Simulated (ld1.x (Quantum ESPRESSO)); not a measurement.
# A PAW potential for oxygen, from input to tests

Aim: build the potential from the settings below, then test how well it stands in for the atom: other configurations, scattering, ghost states and the plane-wave cutoff that it needs.

Program: ld1.x (Quantum ESPRESSO) 7.5. Reference atom: LDA (PW92), scalar-relativistic, spherical and spin-unpolarised. All values are calculated.

## 1. Starting point

The settings as typed:

| Property | Result |
| --- | --- |
| element | oxygen (O, Z = 8) |
| type | PAW |
| frozen core | [He] |
| valence charge | 6 |
| reference configuration | 2s2 2p3 (charge +1) |
| partial waves | 2s (bound): rcut 0.45, rcutus 0.65 bohr; 2s channel at 2.3 Ry: rcut 0.45, rcutus 0.65 bohr; 2p (bound): rcut 1.60, rcutus 2.10 bohr; 2p channel at 2.2 Ry: rcut 1.60, rcutus 2.10 bohr |
| local potential | all-electron potential smoothed inside 0.55 bohr (lloc = -1) |
| core correction | Bessel-smoothed model core inside 0.55 bohr |
| augmentation charge | BESSEL, radius 0.35 bohr |

The outer shells as boxes (Hund's rule for the drawing; the calculation is spin-unpolarised):

```
[He] core
2s [↑↓]
2p [↑ ][↑ ][↑ ]
```

The nodes and maxima of the atom's own shells, from an earlier all-electron run, set the scale for the radii.

All-electron outer shells of the reference configuration (LDA (PW92), scalar-relativistic, ld1.x):

```json
{"shell": "1s", "level (eV)": "-529.72", "outermost node (bohr)": "–", "outermost maximum (bohr)": "0.13"}
{"shell": "2s", "level (eV)": "-39.40", "outermost node (bohr)": "0.28", "outermost maximum (bohr)": "0.86"}
{"shell": "2p", "level (eV)": "-24.59", "outermost node (bohr)": "–", "outermost maximum (bohr)": "0.78"}
{"shell": "3d", "level (eV)": "-1.76", "outermost node (bohr)": "–", "outermost maximum (bohr)": "6.66"}
```

## 2. Generating the potential

O.in reads:

```
 &input
   title='O', zed=8., rel=1, dft='PW', iswitch=3,
   config='[He] 2s2 2p3',
   nld=2, rlderiv=2.30, eminld=-5.0, emaxld=5.0, deld=0.02
 /
 &inputp
   pseudotype=3, lpaw=.true., tm=.true., lloc=-1, rcloc=0.55,
   nlcc=.true., new_core_ps=.true., rcore=0.55,
   which_augfun='BESSEL', rmatch_augfun=0.35,
   file_pseudopw='O.UPF', file_wfcaegen='ae.wfc', file_wfcncgen='nc.wfc', file_beta='beta', file_chi='chi', file_wfcusgen='us.wfc'
 /
4
2S  1  0   2.00   0.00  0.45  0.65  0.0
2S  1  0   0.00   2.30  0.45  0.65  0.0
2P  2  1   3.00   0.00  1.60  2.10  0.0
2P  2  1   0.00   2.20  1.60  2.10  0.0
 &test
   configts(1)='2s2 2p3'
 /
```

On the command line:

```
$ ld1.x < O.in > O.out
```

What the program wrote to O.out (without the banner and most projector matrices):

```text
     Program LD1 v.7.5
     --------------------------- All-electron run ----------------------------

     O
     scalar relativistic calculation

     atomic number is  8.00
     dft =PW   lsd =0 sic =0 latt =0  beta=0.20 tr2=1.0E-14
     Exchange-correlation= PW
                           (   1   4   0   0   0   0   0)
     mesh =1095 r(mesh) =  99.04343 a.u. xmin = -7.00 dx = 0.01250
     1 Ry =  13.60569312 eV, c = 137.03599908

     n l     nl                  e(Ry)          e(Ha)          e(eV)
     1 0     1S 1( 2.00)       -38.9336       -19.4668      -529.7184
     2 0     2S 1( 2.00)        -2.8959        -1.4479       -39.4001
     2 1     2P 1( 3.00)        -1.8073        -0.9037       -24.5901

     final scf error:  1.8E-15 reached in  17 iterations

     Etot =    -147.833561 Ry,     -73.916780 Ha,   -2011.378058 eV

     Ekin =     147.391973 Ry,      73.695986 Ha,    2005.369953 eV
     Encl =    -343.996626 Ry,    -171.998313 Ha,   -4680.312535 eV
     Eh   =      63.419483 Ry,      31.709742 Ha,     862.866026 eV
     Exc  =     -14.648390 Ry,      -7.324195 Ha,    -199.301502 eV

     normalization and overlap integrals

     s(1S/1S) =  1.000000  <r> =   0.2006  <r2> =    0.0544  r(max) =   0.1298
     s(2S/2S) =  1.000000  <r> =   1.0907  <r2> =    1.4301  r(max) =   0.8569
     s(2P/2P) =  1.000000  <r> =   1.1085  <r2> =    1.5701  r(max) =   0.7753

     ------------------------ End of All-electron run ------------------------

     --------------------- Generating PAW atomic setup --------------------

      Generating local potential from pseudized AE potential:
      Matching radius rcloc =   0.5500

      Local pseudo, rcloc= 0.546 Estimated cut-off energy=    77.98 Ry

      Computing core charge for nlcc:

       r > 0.55 : true rho core
      Core charge pseudized with two Bessel functions
      Integrated core pseudo-charge :   0.51
      Wfc-us  2S rcutus= 0.651  Estimated cut-off energy=    97.83 Ry
      Wfc-us  2S rcutus= 0.651  Estimated cut-off energy=   104.94 Ry
      Wfc-us  2P rcutus= 2.108  Estimated cut-off energy=    18.69 Ry
      Wfc-us  2P rcutus= 2.108  Estimated cut-off energy=    17.89 Ry

     Required augmentation: BESSEL   radius:    0.350000
     Suggested rho cutoff for augmentation: 437.85 Ry

     Estimated PAW energy =  -38.947990 Ryd

     The PAW screened D coefficients
     1.51768     2.11086     0.00000     0.00000
     2.11086     2.91502     0.00000     0.00000
     0.00000     0.00000    -1.29775    -0.19977
     0.00000     0.00000    -0.19977     0.44330

     The PAW descreened D coefficients (US)
     2.43266     2.99109     0.00000     0.00000
     2.99109     3.77534     0.00000     0.00000
     0.00000     0.00000    21.75744    11.16095
     0.00000     0.00000    11.16095     3.20370

     ------------------- End of pseudopotential generation -------------------

     [... the all-electron block is printed once more ...]


     Computing logarithmic derivative in   2.28606
     Computing logarithmic derivative in   2.28606
     Computing the partial wave expansion
     R is outside the sphere for l=    0 j= 0.00
     R is outside the sphere for l=    0 j= 0.00
     R is outside the sphere for l=    1 j= 0.00
     R is outside the sphere for l=    1 j= 0.00

     ---------------------- Testing the pseudopotential ----------------------

     O
     scalar relativistic calculation

     atomic number is  8.00   valence charge is  6.00
     dft = SLA  PW   NOGX NOGC   lsd =0 sic =0 latt =0  beta=0.20 tr2=1.0E-14
     mesh =1095 r(mesh) =  99.04343 xmin = -7.00 dx = 0.01250

     n l     nl             e AE (Ry)        e PS (Ry)    De AE-PS (Ry)
     1 0     2S   1( 2.00)       -2.89585       -2.89589        0.00004
     2 1     2P   1( 3.00)       -1.80734       -1.80734       -0.00000

     eps = 2.6E-15  iter =  6

     Etot =    -147.833561 Ry,     -73.916780 Ha,   -2011.378058 eV
     Etotps =   -38.948069 Ry,     -19.474034 Ha,    -529.915472 eV

     Ekin =      32.062725 Ry,      16.031362 Ha,     436.235594 eV
     Encl =     -77.164851 Ry,     -38.582425 Ha,   -1049.881278 eV
     Ehrt =      20.802445 Ry,      10.401222 Ha,     283.031678 eV
     Ecxc =     -14.648388 Ry,      -7.324194 Ha,    -199.301467 eV
     (Ecc =      -0.868587 Ry,      -0.434293 Ha,     -11.817725 eV)

     ---------------------- End of pseudopotential test ----------------------
```

It took 0.58 s on 1 thread of Neoverse-V1, shared host. This counts the later configuration tests of the new file too.

Partial waves on a coarse radial grid (AE all-electron, PS pseudo):

| r (bohr) | 2s AE | 2s PS | 2p AE | 2p PS |
| --- | --- | --- | --- | --- |
| 0.105 | -0.4413 | 0.0749 | 0.1238 | 0.0114 |
| 0.210 | -0.2275 | 0.1829 | 0.3429 | 0.0446 |
| 0.315 | 0.1336 | 0.3389 | 0.5485 | 0.0970 |
| 0.420 | 0.4641 | 0.5300 | 0.7075 | 0.1647 |
| 0.525 | 0.7116 | 0.7212 | 0.8153 | 0.2424 |
| 0.630 | 0.8721 | 0.8721 | 0.8776 | 0.3244 |
| 0.735 | 0.9584 | 0.9584 | 0.9032 | 0.4049 |
| 0.840 | 0.9876 | 0.9876 | 0.9010 | 0.4782 |
| 0.945 | 0.9758 | 0.9758 | 0.8789 | 0.5399 |
| 1.050 | 0.9364 | 0.9364 | 0.8432 | 0.5864 |
| 1.155 | 0.8797 | 0.8797 | 0.7988 | 0.6159 |
| 1.260 | 0.8133 | 0.8133 | 0.7492 | 0.6277 |
| 1.365 | 0.7426 | 0.7426 | 0.6971 | 0.6229 |
| 1.470 | 0.6713 | 0.6713 | 0.6445 | 0.6037 |
| 1.575 | 0.6020 | 0.6020 | 0.5926 | 0.5733 |
| 1.680 | 0.5363 | 0.5363 | 0.5424 | 0.5350 |
| 1.785 | 0.4750 | 0.4750 | 0.4945 | 0.4926 |
| 1.890 | 0.4188 | 0.4188 | 0.4494 | 0.4492 |
| 1.995 | 0.3677 | 0.3677 | 0.4071 | 0.4071 |
| 2.100 | 0.3217 | 0.3217 | 0.3678 | 0.3678 |
| 2.205 | 0.2806 | 0.2806 | 0.3316 | 0.3316 |
| 2.310 | 0.2440 | 0.2440 | 0.2983 | 0.2983 |
| 2.415 | 0.2117 | 0.2117 | 0.2678 | 0.2678 |
| 2.520 | 0.1833 | 0.1833 | 0.2400 | 0.2400 |
| 2.625 | 0.1583 | 0.1583 | 0.2147 | 0.2147 |
| 2.730 | 0.1365 | 0.1365 | 0.1919 | 0.1919 |

## 3. Configuration tests

O.test.in reads:

```
 &input
   title='O', zed=8., rel=1, dft='PW', iswitch=2,
   config='[He] 2s2 2p3'
 /
 &test
   file_pseudo='O.UPF', nconf=10,
   configts(1)='2s2 2p3',
   configts(2)='2s2 2p4',
   configts(3)='2s2 2p2',
   configts(4)='2s2 2p1',
   configts(5)='2s2 2p3.5',
   configts(6)='2s1 2p5',
   configts(7)='2s0 2p6',
   configts(8)='2s2 2p4.3',
   configts(9)='2s2 2p3', lsdts(9)=1,
   configts(10)='2s2 2p4', lsdts(10)=1
 /
```

On the command line:

```
$ ld1.x < O.test.in > O.test.out
```

O.test.out, the pseudopotential blocks:

```text
     ---------------------- Testing the pseudopotential ----------------------

     O
     scalar relativistic calculation

     atomic number is  8.00   valence charge is  6.00
     dft =SLA  PW   NOGX NOGC   lsd =0 sic =0 latt =0  beta=0.20 tr2=1.0E-14
     mesh =1095 r(mesh) =  99.04343 xmin = -7.00 dx = 0.01250

     n l     nl             e AE (Ry)        e PS (Ry)    De AE-PS (Ry)
     1 0     2S   1( 2.00)       -2.89585       -2.89589        0.00004
     2 1     2P   1( 3.00)       -1.80734       -1.80734       -0.00000

     eps = 2.6E-15  iter =  6

     Etot =    -147.833561 Ry,     -73.916780 Ha,   -2011.378058 eV
     Etotps =   -38.948069 Ry,     -19.474034 Ha,    -529.915472 eV

     Ekin =      32.062725 Ry,      16.031362 Ha,     436.235594 eV
     Encl =     -77.164851 Ry,     -38.582425 Ha,   -1049.881278 eV
     Ehrt =      20.802445 Ry,      10.401222 Ha,     283.031678 eV
     Ecxc =     -14.648388 Ry,      -7.324194 Ha,    -199.301467 eV
     (Ecc =      -0.868587 Ry,      -0.434293 Ha,     -11.817725 eV)

     ---------------------- End of pseudopotential test ----------------------
```

9 tests gave no usable energy difference (2s2 2p4; 2s2 2p2; 2s2 2p1; 2s2 2p3.5; others); the test run stopped with "negative rho".

## 4. Does it scatter like the atom?

Taken from the files of the generation run. The phase is arctan(r·u′/u) with u = r·R, unwrapped, with energies in Ry. A pole is an energy at which the radial function vanishes at the test radius. The pseudo phase is shifted by a multiple of π to meet the all-electron one at the reference energy. Levels narrower than the energy grid can be missing from the poles. The last column is the largest difference on the grid between −1 and +1 Ry.

| channel | radius (bohr) | reference (Ry) | poles AE | poles PS | window around the reference with phases within 0.05 rad (Ry) | largest difference near zero (rad) |
| --- | --- | --- | --- | --- | --- | --- |
| s | 2.29 | -2.90 | -2.70, 4.39 | -2.70, 4.38 | the whole range | 0.000 |
| p | 2.29 | -1.81 | -1.57, 4.40 | -1.57, 4.32 | the whole range | 0.015 |

Phases (rad) along the scan:

| E (Ry) | p AE | p PS | s AE | s PS |
| --- | --- | --- | --- | --- |
| -5.00 | 1.350 | 1.349 | 1.329 | 1.329 |
| -4.48 | 1.333 | 1.332 | 1.301 | 1.301 |
| -3.96 | 1.310 | 1.308 | 1.252 | 1.252 |
| -3.44 | 1.276 | 1.274 | 1.110 | 1.110 |
| -2.92 | 1.218 | 1.216 | -1.164 | -1.164 |
| -2.40 | 1.065 | 1.062 | -1.714 | -1.714 |
| -1.88 | -0.805 | -0.806 | -1.814 | -1.814 |
| -1.36 | -1.694 | -1.696 | -1.891 | -1.891 |
| -0.84 | -1.839 | -1.842 | -1.987 | -1.987 |
| -0.32 | -1.960 | -1.965 | -2.142 | -2.141 |
| 0.20 | -2.141 | -2.149 | -2.457 | -2.457 |
| 0.72 | -2.529 | -2.542 | -3.164 | -3.164 |
| 1.24 | -3.389 | -3.400 | -3.939 | -3.939 |
| 1.76 | -4.099 | -4.100 | -4.303 | -4.303 |
| 2.28 | -4.389 | -4.389 | -4.471 | -4.471 |
| 2.80 | -4.527 | -4.528 | -4.566 | -4.566 |
| 3.32 | -4.609 | -4.611 | -4.628 | -4.628 |
| 3.84 | -4.665 | -4.670 | -4.674 | -4.674 |
| 4.36 | -4.709 | -4.716 | -4.710 | -4.711 |
| 4.88 | -4.747 | -4.758 | -4.742 | -4.746 |

## 5. Plane-wave convergence, by spherical Bessel functions

A separate test, outside the generator: the pseudo-atom's Hamiltonian at the reference potential is diagonalised in spherical Bessel functions j_l(qr) that vanish at 20 bohr, with q² up to the cutoff.

All-electron valence levels (Ry): 2s -2.8958, 2p -1.8073. The lowest levels of each channel (Ry) by cutoff; the last column sums, over occupied levels, occupation times the distance from the level at 400 Ry. A positive value at high cutoff is not a bound level.

| cutoff (Ry) | s #1 | p #1 | d #1 | f #1 | Σ f·Δε (mRy) |
| --- | --- | --- | --- | --- | --- |
| 8 | -2.7463 | -1.4208 | -0.1277 | -0.0413 | 1458.7 |
| 12 | -2.7779 | -1.7776 | -0.1279 | -0.0413 | 325.5 |
| 21 | -2.7865 | -1.8070 | -0.1281 | -0.0413 | 219.8 |
| 30 | -2.8121 | -1.8073 | -0.1281 | -0.0413 | 167.9 |
| 40 | -2.8470 | -1.8073 | -0.1282 | -0.0413 | 97.9 |
| 55 | -2.8759 | -1.8073 | -0.1282 | -0.0413 | 40.1 |
| 70 | -2.8887 | -1.8073 | -0.1282 | -0.0413 | 14.5 |
| 80 | -2.8920 | -1.8073 | -0.1282 | -0.0413 | 7.9 |
| 90 | -2.8944 | -1.8073 | -0.1282 | -0.0413 | 3.1 |
| 120 | -2.8955 | -1.8073 | -0.1282 | -0.0413 | 0.9 |
| 160 | -2.8957 | -1.8073 | -0.1282 | -0.0413 | 0.6 |
| 400 | -2.8960 | -1.8073 | -0.1282 | -0.0413 | 0.0 |

The sum stays within 10 mRy from 80 Ry and within 1 mRy from 120 Ry. The sum leaves out empty levels, which can need more. Ghost test: no level below the all-electron spectrum of its channel (s, p, d, f tested).

## 6. Outcome

| quantity | value |
| --- | --- |
| cutoffs for 10 and 1 mRy, occupied levels | 80 Ry and 120 Ry |
| bound ghosts | none found |
| configuration tests | no usable energy difference |
| largest phase difference near zero energy, channels read | 0.015 rad |
| lowest eigenvalue of the overlap (Bessel basis) | 0.622 (s) |

What this shows: The test run broke off, so later configurations gave nothing; no test gave an energy difference. It counts as hard, with 80 Ry needed at the looser tolerance. The slowest occupied level is 2s: taken alone it needs 100 Ry to come within 1 mRy, against 18 Ry for 2p. It is free of bound ghosts as far as tested. Near zero energy the phases of the channels with partial waves agree within 0.015 rad. All of this concerns the isolated atom, not yet a solid.
